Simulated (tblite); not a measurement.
# C3H7B (SMILES BC1CC1): GFN2-xTB

Aim: the electronic atomisation energy of C3H7B at GFN2-xTB, from 4 runs. 

The results are computed with tblite 0.8.0.

15 further runs of the same task are left out: 15 set aside as unsound or not needed.

**1. The structure to begin with**

C3H7B has 11 atoms, charge 0, and is taken as a singlet. SMILES: `BC1CC1`. Geometry: optimised at GFN2-xTB.

Bond lengths: B1–C2 1.536 Å, C2–C3 1.525 Å, C2–C4 1.525 Å, C3–C4 1.477 Å, B1–H5 1.170 Å, B1–H6 1.170 Å, C2–H7 1.085 Å, C3–H8 1.079 Å, C3–H9 1.080 Å, C4–H10 1.080 Å, C4–H11 1.079 Å. Some angles: B1–C2–C3 119.9°, B1–C2–C4 120.0°, C3–C2–C4 57.9°, C2–C3–C4 61.0°, C2–C4–C3 61.0°, B1–C2–H7 118.4°, C3–C2–H7 113.2°, C4–C2–H7 113.2°, C2–B1–H5 119.8°, C2–B1–H6 120.5°.

**2. The harmonic vibrations at GFN2-xTB**

File input.xyz:

```xyz
11
start geometry
B     -1.120438     1.140207    -0.372721
C      0.180790     0.537732     0.176784
C      0.175602    -0.862017     0.781133
C      0.827586    -0.649955    -0.527188
H     -1.913967     0.445587    -0.880352
H     -1.325266     2.288858    -0.287889
H      0.901072     1.202220     0.643361
H     -0.764757    -1.390711     0.807966
H      0.791628    -1.021588     1.653582
H      1.906036    -0.659441    -0.582401
H      0.341714    -1.030892    -1.412264
```

File xtb_job.py:

```python
"""GFN2-xTB harmonic vibrations"""
import json
import numpy as np
from tblite.interface import Calculator
from tblite.interface import symbols_to_numbers
from ase.data import atomic_masses

symbols = list(map(str, np.loadtxt("input.xyz", skiprows=2, usecols=0, dtype=str, ndmin=1)))
numbers = np.array(symbols_to_numbers(symbols))
positions = np.loadtxt("input.xyz", skiprows=2, usecols=(1, 2, 3), ndmin=2) / 0.5291772

tb = Calculator("GFN2-xTB", numbers, positions, charge=0, uhf=0)
tb.set("verbosity", 0)
tb.set("accuracy", 0.01)
sp = tb.singlepoint()
h = 0.005  # bohr
n = positions.size
H, D = np.zeros((n, n)), np.zeros((n, 3))
for a in range(n):
    g, d = [], []
    for sign in (1, -1):
        x = positions.ravel().copy()
        x[a] += sign * h
        tb.update(x.reshape(-1, 3))
        y = tb.singlepoint()
        g.append(y.get('gradient').ravel())
        d.append(y.get('dipole'))
    H[a], D[a] = (g[0] - g[1]) / (2 * h), (d[0] - d[1]) / (2 * h)
mass = np.repeat(atomic_masses[numbers], 3)
H = (H + H.T) / 2 / np.sqrt(np.outer(mass, mass))
# project out translations and rotations
com = positions - atomic_masses[numbers] @ positions / atomic_masses[numbers].sum()
T = [np.tile(v, len(numbers)) for v in np.eye(3)] + [np.cross(com, v).ravel() for v in np.eye(3)]
U, sv, _ = np.linalg.svd((np.array(T) * np.sqrt(mass)).T)
Q = U[:, (sv > 1e-3 * sv.max()).sum():]
w, V = np.linalg.eigh(Q.T @ H @ Q)
freq = np.sign(w) * np.sqrt(np.abs(w)) * 5140.487
inten = (((Q @ V).T / np.sqrt(mass)) @ D) ** 2
inten = inten.sum(axis=1) * 974.88
print(f"E = {sp.get('energy'):.8f} Eh, max gradient {np.abs(sp.get('gradient')).max():.2e} Eh/bohr")
print("mode   frequency/cm^-1   IR/(km/mol)")
for i, (v, s) in enumerate(zip(freq, inten), 1):
    print(f"{i:4d} {v:14.2f} {s:14.3f}")
zpe = freq[freq > 0].sum() / 2 / 219474.63
print(f"imaginary modes: {(freq < -10).sum()}, zero-point energy {zpe:.6f} Eh = {zpe * 2625.4996:.4f} kJ/mol")
out = {k: np.asarray(sp.get(k)).tolist() for k in ("energy", "gradient", "charges", "dipole", "orbital-energies", "orbital-occupations")}
out.update(symbols=symbols, positions=(positions * 0.529177210903).tolist(), frequencies=freq.tolist(), intensities=inten.tolist(), zpe=zpe)
json.dump(out, open("results.json", "w"))
```

Command:

```console
$ python xtb_job.py
```

Log:

```text
E = -11.18440940 Eh, max gradient 2.77e-05 Eh/bohr
mode   frequency/cm^-1   IR/(km/mol)
   1         186.26          1.536
   2         291.18          0.007
   3         337.36          0.108
   4         789.38          2.050
   5         803.43          1.888
   6         816.38        107.709
   7         877.60          5.796
   8         880.67         50.390
   9         895.97         15.828
  10        1016.72         66.082
  11        1058.68          4.229
  12        1064.17          1.113
  13        1106.45          1.206
  14        1117.72          0.278
  15        1164.61          0.011
  16        1212.33         81.738
  17        1263.81          2.360
  18        1363.55         35.673
  19        1437.85          0.128
  20        1483.87          4.512
  21        2633.58        117.100
  22        2666.42        156.085
  23        3028.49         49.473
  24        3082.14         19.503
  25        3085.17         18.000
  26        3093.33         18.183
  27        3108.13         72.080
imaginary modes: 0, zero-point energy 0.090820 Eh = 238.4471 kJ/mol
```

Run time: 0.94 s. Hardware: 1 thread of Intel Xeon at 2.50GHz (Skylake/Cascade Lake), shared host.

**3. The B atom: the energy at GFN2-xTB**

File calc.py:

```python
"""GFN2-xTB single point with ASE"""
import json
import numpy as np
from ase import Atoms
from tblite.ase import TBLite
from ase.units import Hartree
from ase.units import Debye

mol = Atoms(
    symbols=["B"],
    positions=[
        [0.000000, 0.000000, 0.000000],
    ],
)
start = mol.get_positions()

mol.calc = TBLite(
    method="GFN2-xTB",
    charge=0,
    multiplicity=2,
    accuracy=0.1,
    spin_polarization=1.0,
    verbosity=0,
)
print(f"Energy: {mol.get_potential_energy() / Hartree:.6f} Eh")
print(f"Dipole: {np.linalg.norm(mol.get_dipole_moment()) / Debye:.4f} D")
for a, q in zip(mol, mol.get_charges()):
    print(f"{a.symbol}{a.index + 1} {q:+.4f}")
json.dump(dict(energy=mol.get_potential_energy(), forces=mol.get_forces().tolist(), dipole=mol.get_dipole_moment().tolist(), charges=mol.get_charges().tolist(),
               symbols=mol.get_chemical_symbols(), start=start.tolist(), final=mol.positions.tolist()), open("results.json", "w"))
```

Run the same way, it converges to -0.96222 Eh (log not shown).

**4. The C atom: a single-point energy at GFN2-xTB**

File run.py:

```python
"""GFN2-xTB single point"""
import json
import numpy as np
from tblite.interface import Calculator

symbols = ["C"]
numbers = np.array([6])
positions = np.array([  # bohr
    [0.000000, 0.000000, 0.000000],
])

calc = Calculator("GFN2-xTB", numbers, positions, charge=0, uhf=2)
calc.set("accuracy", 0.1)
calc.add("spin-polarization", 1.0)
wfn = calc.singlepoint()

print(f"E(total): {wfn.get('energy'):.8f} Eh")
eps = np.atleast_2d(wfn.get("orbital-energies")) * 27.211386
occ = np.atleast_2d(wfn.get("orbital-occupations"))
filled = occ.sum(axis=0) if eps.shape[0] == 1 else occ[0]
homo = np.nonzero(filled > 0.5)[0].max()
print("  MO   occupation   energy/eV")
for i in range(max(0, homo - 4), min(eps.shape[1], homo + 5)):
    print(f"{i + 1:4d} {filled[i]:10.4f} {eps[0, i]:12.4f}")
mu = wfn.get("dipole") * 2.541746
print(f"Dipole moment: {np.linalg.norm(mu):.4f} D, components " + " ".join(f"{c:.4f}" for c in mu))
q = wfn.get("charges")
print("Charges:", " ".join(f"{s}{i + 1}={c:+.4f}" for i, (s, c) in enumerate(zip(symbols, q))))
out = {k: np.asarray(wfn.get(k)).tolist() for k in ("energy", "gradient", "charges", "dipole", "orbital-energies", "orbital-occupations")}
out.update(symbols=symbols, positions=(positions * 0.529177210903).tolist())
json.dump(out, open("results.json", "w"))
```

Run the same way, it converges to -1.83865 Eh (log not shown).

**5. The H atom: the energy at GFN2-xTB**

File run.py:

```python
"""GFN2-xTB single point"""
import json
import numpy as np
from tblite.interface import Calculator

symbols = ["H"]
numbers = np.array([1])
positions = np.array([
    [0.000000, 0.000000, 0.000000],
]) / 0.529177210903

calculator = Calculator("GFN2-xTB", numbers, positions, charge=0, uhf=1)
calculator.set("accuracy", 0.1)
calculator.add("spin-polarization", 1.0)
result = calculator.singlepoint()

print(f"E(total): {result.get('energy') * 627.5095:.8f} kcal/mol")
eps = np.atleast_2d(result.get("orbital-energies")) * 27.211386
occ = np.atleast_2d(result.get("orbital-occupations"))
filled = occ.sum(axis=0) if eps.shape[0] == 1 else occ[0]
homo = np.nonzero(filled > 0.5)[0].max()
print(f"HOMO {eps[0, homo]:.4f} eV")
if homo + 1 < eps.shape[1]:
    print(f"LUMO {eps[0, homo + 1]:.4f} eV, gap {eps[0, homo + 1] - eps[0, homo]:.4f} eV")
mu = result.get("dipole") * 2.541746
print(f"Dipole moment: {np.linalg.norm(mu):.4f} D, components " + " ".join(f"{c:.4f}" for c in mu))
q = result.get("charges")
print("Charges:", " ".join(f"{s}{i + 1}={c:+.4f}" for i, (s, c) in enumerate(zip(symbols, q))))
out = {k: np.asarray(result.get(k)).tolist() for k in ("energy", "gradient", "charges", "dipole", "orbital-energies", "orbital-occupations")}
out.update(symbols=symbols, positions=(positions * 0.529177210903).tolist())
json.dump(out, open("results.json", "w"))
```

Run the same way, it converges to -0.42930 Eh (log not shown).

**6. What came out**

At GFN2-xTB:

| quantity | value |
| --- | --- |
| molecule: total energy | -11.18441 Eh |
| molecule: dipole moment | 1.07 D |
| molecule: HOMO energy | -11.10 eV |
| molecule: LUMO energy | -6.70 eV |
| molecule: HOMO–LUMO gap | 4.41 eV |
| molecule: largest force on an atom | 0.002 eV/Å |
| molecule: lowest harmonic wavenumber | 186 cm⁻¹ |
| molecule: highest harmonic wavenumber | 3108 cm⁻¹ |
| molecule: zero-point energy | 238.4 kJ/mol |
| B atom: total energy | -0.96222 Eh |
| B atom: dipole moment | 0.00 D |
| B atom: largest force on an atom | 0.000 eV/Å |
| C atom: total energy | -1.83865 Eh |
| C atom: dipole moment | 0.00 D |
| C atom: HOMO energy (as the program lists it) | -14.11 eV |
| C atom: largest force on an atom | 0.000 eV/Å |
| H atom: total energy | -0.42930 Eh |
| H atom: dipole moment | 0.00 D |
| H atom: HOMO energy (as the program lists it) | -12.66 eV |
| H atom: largest force on an atom | 0.000 eV/Å |
| electronic atomisation energy | 46.291 eV |

What this shows: Taking the molecule apart into free atoms costs 46.29 eV (4466 kJ/mol), before zero-point energy and without spin-orbit coupling. Tight-binding and semi-empirical models aren't fitted to free atoms, so this value can be far from the true one. All 27 modes (molecule) are real, so the shape is a minimum at this level.
